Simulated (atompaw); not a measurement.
**Er: generating and testing a PAW (atompaw) potential**

Do these settings give a usable potential? It is generated, then checked for scattering, ghosts and hardness.

Program: atompaw 4.2.0.5. Reference atom: LDA (PW92), scalar-relativistic, spherical and spin-unpolarised. All values are calculated.

## (1) Settings

The settings as typed:

| Property | Result |
| --- | --- |
| element | erbium (Er, Z = 68) |
| type | PAW |
| frozen core | [Kr] |
| valence charge | 32 |
| reference configuration | 4d10 4f12 5s2 5p6 5d0 6s2 6p0 |
| partial waves | 5s (bound): rc 1.45 bohr; 6s (bound): rc 2.70 bohr; 5p (bound): rc 2.20 bohr; 6p (bound, empty): rc 2.70 bohr; 4d (bound): rc 1.05 bohr; 5d (bound, empty): rc 1.20 bohr; 4f (bound): rc 1.05 bohr; 4f channel at 0.65 Ry: rc 1.05 bohr |
| local potential | bessel scheme, radius 2.00 bohr |
| core correction | smooth core density matched at 1.40 bohr |
| augmentation charge | gaussian compensation charge, radius 2.50 bohr; PAW radius 2.70 bohr; waves and projectors: custom polynom vanderbiltortho |

The outer shells as boxes (Hund's rule for the drawing; the calculation is spin-unpolarised):

```
[Kr] core
4d [↑↓][↑↓][↑↓][↑↓][↑↓]
4f [↑↓][↑↓][↑↓][↑↓][↑↓][↑ ][↑ ]
5s [↑↓]
5p [↑↓][↑↓][↑↓]
5d [  ][  ][  ][  ][  ]
6s [↑↓]
6p [  ][  ][  ]
```

An earlier all-electron run gives the scale for the radii.

All-electron outer shells of the reference configuration (LDA (PW92), scalar-relativistic, ld1.x):

```tsv
shell	level (eV)	outermost node (bohr)	outermost maximum (bohr)
4s	-424.98	0.27	0.47
4p	-313.93	0.27	0.49
4d	-165.20	0.25	0.51
5s	-52.02	0.60	1.11
5p	-26.53	0.65	1.28
6s	-3.99	1.52	3.30
4f	-3.36	–	0.51
6p	-1.18	1.87	4.74
5d	-1.08	0.73	2.13
```

## (2) Generation

Input file Er.input:

```
Er 68
LDA-PW scalarrelativistic loggrid 2001 logderivrange -14 5 476
6 6 5 4 0 0
6 1 0
5 2 0
4 3 12
0 0 0
c
c
c
c
v
v
c
c
c
v
v
c
v
v
v
3
2.70 2.50 2.00 1.40
n
n
n
y
0.65
n
custom polynom vanderbiltortho gaussian
bessel
1.45
2.70
2.20
2.70
1.05
1.20
1.05
1.05
PWSCFOUT
UPFDX 0.0125d0 UPFXMIN -7.d0 UPFZMESH 68.d0
END
```

Run with:

```console
$ atompaw < Er.input > Er.log
```

The output, the file Er (summary file):

```text
 Completed calculations for Er (AE)

 Exchange-correlation type: LDA, Perdew-Wang correlation

 Radial integration grid is logarithmic 
 r0 =   9.9947729E-05 h =   6.7964456E-03   n =      2001 rmax =   8.0000000E+01

 Scalar relativistic calculation

 AEatom converged in  76 iterations
   nz     =  68.00
   delta  =       5.828254442892E-17

 All Electron Orbital energies:         
  n  l      occupancy      energy
  1  0      2.0000000E+00 -4.2133440E+03
  2  0      2.0000000E+00 -7.0790618E+02
  3  0      2.0000000E+00 -1.5857377E+02
  4  0      2.0000000E+00 -3.1235429E+01
  5  0      2.0000000E+00 -3.8238531E+00
  6  0      2.0000000E+00 -2.9300331E-01
  2  1      6.0000000E+00 -6.2635390E+02
  3  1      6.0000000E+00 -1.3376958E+02
  4  1      6.0000000E+00 -2.3073735E+01
  5  1      6.0000000E+00 -1.9500043E+00
  6  1      0.0000000E+00 -8.6927321E-02
  3  2      1.0000000E+01 -1.0266716E+02
  4  2      1.0000000E+01 -1.2142263E+01
  5  2      0.0000000E+00 -7.9338489E-02
  4  3      1.2000000E+01 -2.4696528E-01

 Total energy
   Total                    :   -26156.21989206907529

 ---
 Completed calculations for Er (SC)

 Exchange-correlation type: LDA, Perdew-Wang correlation

 Radial integration grid is logarithmic 
 r0 =   9.9947729E-05 h =   6.7964456E-03   n =      2001 rmax =   8.0000000E+01

 Scalar relativistic calculation

 SCatom converged in   4 iterations
   nz     =  68.00
   delta  =       2.201469027120E-16

 Valence Electron Orbital energies:         
  n  l      occupancy      energy
   5  0      2.0000000E+00 -3.8238531E+00
   6  0      2.0000000E+00 -2.9300331E-01
   5  1      6.0000000E+00 -1.9500043E+00
   6  1      0.0000000E+00 -8.6927319E-02
   4  2      1.0000000E+01 -1.2142263E+01
   5  2      0.0000000E+00 -7.9338489E-02
   4  3      1.2000000E+01 -2.4696528E-01

 Total energy
   Total                    :   -26156.21989207483421
   Valence                  :    -1544.88458962888285

 PAW parameters: 
       lmax =            3
         rc =    2.7111181019884247     
        irc =         1503
   rc_shape =    2.5158164188887557     
    rc_vloc =    2.0103416422178020     
    rc_core =    1.4022407677819957     
   Vloc: truncated form - Vps(r)=A.sin(qr)/r for r<rc
   Projector type: polynomial pseudization + Vanderbilt ortho.
   Gaussian compensation charge shape with gausstol =   1.0000E-04

 Number of basis functions     8
 No.   n  nodes  l      Energy         Cp coeff         Occ
  1    5    4    0   -0.3823853E+01 -0.3996644E+00  0.2000000E+01
  2    6    5    0   -0.2930033E+00  0.1328581E+02  0.2000000E+01
  3    5    3    1   -0.1950004E+01  0.3226292E+00  0.6000000E+01
  4    6    4    1   -0.8692732E-01  0.7461748E+02  0.0000000E+00
  5    4    1    2   -0.1214226E+02 -0.7145324E-01  0.1000000E+02
  6    5    2    2   -0.7933849E-01 -0.4773372E+01  0.0000000E+00
  7    4    0    3   -0.2469653E+00 -0.3785031E+01  0.1200000E+02
  8  999    1    3    0.6500000E+00 -0.2008404E+02  0.0000000E+00

 Eigenvalues of overlap operator (in the basis of projectors):
    1        5.98913019E-01
    2        8.89674174E-01
    3        2.59148665E+00
    4        2.91767906E+00
    5        3.92715673E+01
    6        4.19052750E+01
    7        2.78707971E+02
    8        6.13968918E+02

 Orbital leakage outside PAW augmentation regions
   orb  is_core?  %out_of_sphere
   1 0    T           0.00
   2 0    T           0.00
   3 0    T           0.00
   4 0    T           0.00
   5 0    F           0.49
   6 0    F          82.05
   2 1    T           0.00
   3 1    T           0.00
   4 1    T           0.00
   5 1    F           3.11
   6 1    F          95.88
   3 2    T           0.00
   4 2    F           0.00
   5 2    F          59.07
   4 3    F           1.17

 Summary of PAW energies
   Total valence energy     :  -1544.88302146019237
   Smooth energy            :    284.28369805908238
   One center               :  -1829.16671951927469
   Smooth kinetic           :    238.56511098767038
   Vloc energy              :     61.02116239813839
   Smooth exch-corr         :    -32.38081948258620
   One-center xc            :   -506.34335841240494
```

Run time: 54 s. Hardware: 1 thread, shared host.

Partial waves on a coarse radial grid (AE all-electron, PS pseudo):

| r (bohr) | 5d AE | 5d PS | 4f AE | 4f PS |
| --- | --- | --- | --- | --- |
| 0.104 | 0.1209 | -0.0003 | 0.1140 | 0.0015 |
| 0.208 | 0.0505 | -0.0017 | 0.5141 | 0.0222 |
| 0.312 | -0.1169 | -0.0037 | 0.8824 | 0.0975 |
| 0.415 | -0.1961 | -0.0032 | 1.0725 | 0.2494 |
| 0.519 | -0.1779 | 0.0051 | 1.1162 | 0.4647 |
| 0.623 | -0.1023 | 0.0272 | 1.0743 | 0.6824 |
| 0.727 | -0.0046 | 0.0672 | 0.9935 | 0.8277 |
| 0.831 | 0.0947 | 0.1245 | 0.8995 | 0.8600 |
| 0.935 | 0.1854 | 0.1935 | 0.8054 | 0.8027 |
| 1.038 | 0.2630 | 0.2640 | 0.7180 | 0.7180 |
| 1.142 | 0.3283 | 0.3283 | 0.6379 | 0.6379 |
| 1.246 | 0.3812 | 0.3812 | 0.5666 | 0.5666 |
| 1.350 | 0.4232 | 0.4232 | 0.5038 | 0.5038 |
| 1.454 | 0.4558 | 0.4558 | 0.4486 | 0.4486 |
| 1.558 | 0.4806 | 0.4806 | 0.4003 | 0.4003 |
| 1.662 | 0.4989 | 0.4989 | 0.3581 | 0.3581 |
| 1.765 | 0.5118 | 0.5118 | 0.3214 | 0.3214 |
| 1.869 | 0.5204 | 0.5204 | 0.2889 | 0.2889 |
| 1.973 | 0.5254 | 0.5254 | 0.2603 | 0.2603 |
| 2.077 | 0.5276 | 0.5276 | 0.2351 | 0.2351 |
| 2.181 | 0.5274 | 0.5274 | 0.2129 | 0.2129 |
| 2.285 | 0.5254 | 0.5254 | 0.1932 | 0.1932 |
| 2.388 | 0.5219 | 0.5219 | 0.1759 | 0.1759 |
| 2.492 | 0.5173 | 0.5173 | 0.1603 | 0.1603 |
| 2.596 | 0.5117 | 0.5117 | 0.1464 | 0.1464 |
| 2.700 | 0.5054 | 0.5054 | 0.1340 | 0.1340 |

## (3) Scattering by logarithmic derivatives

Taken from the files of the generation run. The phase is arctan(r·u′/u) with u = r·R, unwrapped, with energies in Ry. A pole is an energy at which the radial function vanishes at the test radius. The pseudo phase is shifted by a multiple of π to meet the all-electron one at the reference energy. Levels narrower than the energy grid can be missing from the poles. The last column is the largest difference on the grid between −1 and +1 Ry.

| channel | radius (bohr) | reference (Ry) | poles AE | poles PS | window around the reference with phases within 0.05 rad (Ry) | largest difference near zero (rad) |
| --- | --- | --- | --- | --- | --- | --- |
| s | 2.71 | -0.29 | -3.76, 3.04 | -3.76, 3.01 | the whole range | 0.000 |
| p | 2.71 | -0.09 | -1.75, 4.60 | -1.75, 4.76 | the whole range | 0.003 |
| d | 2.71 | -0.08 | 0.96 | 0.97 | below 2.8 | 0.003 |
| f | 2.71 | -0.25 | -0.21, 4.13 | -0.21, 4.18 | the whole range | 0.000 |

Phases (rad) along the scan:

| E (Ry) | d AE | d PS | p AE | p PS |
| --- | --- | --- | --- | --- |
| -14.00 | 1.472 | 1.472 | 1.470 | 1.470 |
| -13.04 | 1.468 | 1.468 | 1.466 | 1.466 |
| -12.08 | 1.464 | 1.464 | 1.461 | 1.461 |
| -11.12 | 1.460 | 1.460 | 1.456 | 1.456 |
| -10.16 | 1.454 | 1.454 | 1.450 | 1.450 |
| -9.20 | 1.448 | 1.448 | 1.444 | 1.444 |
| -8.24 | 1.441 | 1.441 | 1.435 | 1.436 |
| -7.28 | 1.433 | 1.433 | 1.426 | 1.426 |
| -6.32 | 1.422 | 1.422 | 1.413 | 1.413 |
| -5.36 | 1.409 | 1.409 | 1.396 | 1.396 |
| -4.40 | 1.391 | 1.391 | 1.371 | 1.371 |
| -3.44 | 1.365 | 1.365 | 1.325 | 1.326 |
| -2.48 | 1.324 | 1.324 | 1.143 | 1.143 |
| -1.52 | 1.238 | 1.238 | -1.676 | -1.676 |
| -0.56 | 0.877 | 0.878 | -1.852 | -1.852 |
| 0.40 | -1.319 | -1.317 | -2.103 | -2.103 |
| 1.36 | -1.658 | -1.653 | -3.326 | -3.313 |
| 2.32 | -1.846 | -1.825 | -4.386 | -4.377 |
| 3.28 | -2.419 | -2.236 | -4.598 | -4.590 |
| 4.24 | -4.190 | -3.945 | -4.688 | -4.679 |

## (4) Plane-wave convergence, by spherical Bessel functions

A separate test, outside the generator: the pseudo-atom's Hamiltonian at the reference potential is diagonalised in spherical Bessel functions j_l(qr) that vanish at 20 bohr, with q² up to the cutoff.

All-electron valence levels (Ry): 5s -3.8239, 6s -0.2930, 5p -1.9500, 6p -0.0869, 4d -12.1423, 5d -0.0793, 4f -0.2470. The lowest levels of each channel (Ry) by cutoff; the last column sums, over occupied levels, occupation times the distance from the level at 400 Ry. A positive value at high cutoff is not a bound level.

| cutoff (Ry) | s #1 | s #2 | p #1 | p #2 | d #1 | d #2 | f #1 | Σ f·Δε (mRy) |
| --- | --- | --- | --- | --- | --- | --- | --- | --- |
| 8 | -3.7753 | -0.2928 | -1.7789 | -0.0860 | -0.0479 | 0.0631 | 0.0991 | 126219.8 |
| 18 | -3.8042 | -0.2930 | -1.9490 | -0.0869 | -0.3042 | 0.0426 | 0.0991 | 122578.0 |
| 35 | -3.8233 | -0.2930 | -1.9500 | -0.0869 | -8.0383 | -0.0563 | 0.0991 | 45193.1 |
| 55 | -3.8237 | -0.2930 | -1.9500 | -0.0869 | -11.6390 | -0.0781 | 0.0990 | 9184.0 |
| 90 | -3.8238 | -0.2930 | -1.9500 | -0.0869 | -12.1287 | -0.0792 | -0.2019 | 676.5 |
| 140 | -3.8239 | -0.2930 | -1.9500 | -0.0869 | -12.1391 | -0.0793 | -0.2392 | 124.2 |
| 230 | -3.8239 | -0.2930 | -1.9500 | -0.0869 | -12.1420 | -0.0793 | -0.2464 | 9.8 |
| 400 | -3.8239 | -0.2930 | -1.9500 | -0.0869 | -12.1422 | -0.0793 | -0.2469 | 0.0 |

The sum stays within 10 mRy from 230 Ry and within 1 mRy only somewhere over 300 Ry. The sum leaves out empty levels, which can need more. Ghost test: no level below the all-electron spectrum of its channel (s, p, d, f tested).

## (5) Summary of results

| quantity | value |
| --- | --- |
| cutoffs for 10 and 1 mRy, occupied levels | 230 Ry and over 300 Ry |
| bound ghosts | none found |
| largest phase difference near zero energy, channels read | 0.003 rad |
| lowest eigenvalue of the overlap (Bessel basis) | 0.592 (s) |
| share of valence orbitals outside the PAW sphere | 5s 0 %, 6s 82 %, 5p 3 %, 6p 96 %, 4d 0 %, 5d 59 %, 4f 1 % |
| UPF file | written |

In words: It counts as very hard, with 230 Ry needed at the looser tolerance. The tighter tolerance needs over 300 Ry, and converged work needs a cutoff nearer that. It is free of bound ghosts as far as tested. Near zero energy the phases of the channels with partial waves agree within 0.003 rad. These are tests on the free atom; a crystal test is still owed.
